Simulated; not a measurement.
**BH₂Cl + H₂: a complex and its separated parts**

Aim: how far the complex at one end of a reaction step lies below its separated, relaxed parts, level by level.

Program: an electronic-structure code, Gaussian basis. Level of theory: PBE0-D4/def2-TZVP structures, single points in def2-TZVPP, no counterpoise correction. These are calculated values, not measurements.

Levels: SPW92, PBE-D4, BLYP-D4, r2SCAN-D4, B97M-V, PBE0-D4, B3LYP-D4, r2SCAN0-D4, BHLYP-D4, CAM-B3LYP-D4, wB97X-V, wB97M-V, B2PLYP, PBE-QIDH, RPA on PBE, Hartree-Fock, MP2, CCSD, CCSD(T).

Correlated methods freeze the cores. B3LYP uses VWN-RPA correlation. B2PLYP carries no dispersion term here.

94 further runs of the same task are left out: 94 set aside as unsound or not needed.

### 1 Starting geometry

The complex: 6 atoms, charge 0, spin multiplicity 1.

Atoms are counted from 1 here; the program's logs count them from 0.

Bond lengths: B1–Cl2 1.735 Å, B1–H3 1.190 Å, B1–H4 1.190 Å, H5–H6 0.747 Å. Angles: Cl2–B1–H3 118.1°, Cl2–B1–H4 118.1°, H3–B1–H4 123.7°.

As a file:

| atom | x (Å) | y (Å) | z (Å) |
| --- | --- | --- | --- |
| B1 | 0.6140 | -0.5658 | -0.4670 |
| Cl2 | 1.2613 | 0.7172 | -1.4389 |
| H3 | -0.3191 | -1.1724 | -0.8880 |
| H4 | 1.1382 | -0.7988 | 0.5756 |
| H5 | -1.2511 | 1.2248 | 0.9329 |
| H6 | -1.4434 | 0.5949 | 1.2852 |

Its parts: BH₂Cl holds atoms 1, 2, 3, 4; H₂ holds atoms 5, 6. Each part counts its atoms afresh in its own runs.

### 2 Relaxing BH₂Cl alone

Contents of relax-a/in.yaml:

```yaml
crystal:
  periodic: [false, false, false]
  atoms:
    - {symbol: B, position_ang: [0.614046, -0.565762, -0.466953]}
    - {symbol: Cl, position_ang: [1.261283, 0.717225, -1.438911]}
    - {symbol: H, position_ang: [-0.319079, -1.172406, -0.887962]}
    - {symbol: H, position_ang: [1.138171, -0.798772, 0.575635]}
basis:
  gaussian: {orbitals: def2-TZVP}
hamiltonian: {xc: pbe0, dispersion: d4}
relax: {f_tol: 0.005, max_steps: 200}
```

On the command line:

```
> dft run in.yaml --threads 2 --pin off --events-out ev --progress --plain --max-ram 4352MiB
```

The runs that follow: Relaxing H₂ alone; SPW92/def2-TZVPP; PBE-D4/def2-TZVPP; BLYP-D4/def2-TZVPP; r2SCAN-D4/def2-TZVPP; B97M-V/def2-TZVPP; PBE0-D4/def2-TZVPP; B3LYP-D4/def2-TZVPP; r2SCAN0-D4/def2-TZVPP; BHLYP-D4/def2-TZVPP; CAM-B3LYP-D4/def2-TZVPP; wB97X-V/def2-TZVPP; wB97M-V/def2-TZVPP; B2PLYP/def2-TZVPP; PBE-QIDH/def2-TZVPP; RPA on PBE/def2-TZVPP; CCSD(T)/def2-TZVPP; Vibrations of BH₂Cl; Vibrations of H₂.

Q: Predict the outcome of this session. Wanted: complex less parts, CCSD(T)/def2-TZVPP; with zero-point energy; largest T1 diagnostic.

The runs gave:

| quantity | value |
| --- | --- |
| complex less parts, CCSD(T)/def2-TZVPP | -1.71 kJ/mol |
| with zero-point energy | +1.88 kJ/mol |
| largest T1 diagnostic | 0.012 |

**Reading.** At CCSD(T) the complex lies 1.71 kJ/mol below its parts. B3LYP-D4 is the best functional here (-0.04 kJ/mol from CCSD(T)); SPW92 is the worst (-4.41 kJ/mol). Mean unsigned error by rung: LDA 4.41, GGA 0.97, meta-GGA 0.45, hybrid 0.54, range-separated hybrid 0.64, double hybrid 0.82 kJ/mol. PBE-D4 gives a relative energy 1.42 kJ/mol too low, an error of 83 % of the reference. No counterpoise was applied, and triple zeta lacks some correlation, so the CCSD(T) reference has a basis error of its own, and close matches with it are partly luck.

Cost: 160 of the runs behind this (inputs of 2 to 6 atoms) took 0.05 to 22 s of wall time each (median 0.78 s), on 2 threads of Arm Neoverse V1. For example: PBE-D4/def2-TZVPP (7 runs, 2 to 6 atoms), 0.1 to 0.9 s each; B3LYP-D4/def2-TZVPP (7 runs, 2 to 6 atoms), 0.1 to 1.1 s each; PBE0-D4/def2-TZVP relaxation (4 runs, 2 to 4 atoms), 0.15 to 3.1 s each; r2SCAN-D4/def2-TZVPP (7 runs, 2 to 6 atoms), 0.35 to 1.8 s each; wB97M-V/def2-TZVPP (7 runs, 2 to 6 atoms), 0.25 to 3.6 s each; PBE0-D4/def2-TZVP (2 runs, 6 atoms), 9 to 22 s each. Each time covers all that its run computed. The hosts were shared, so the times are rough. The program was a development build.
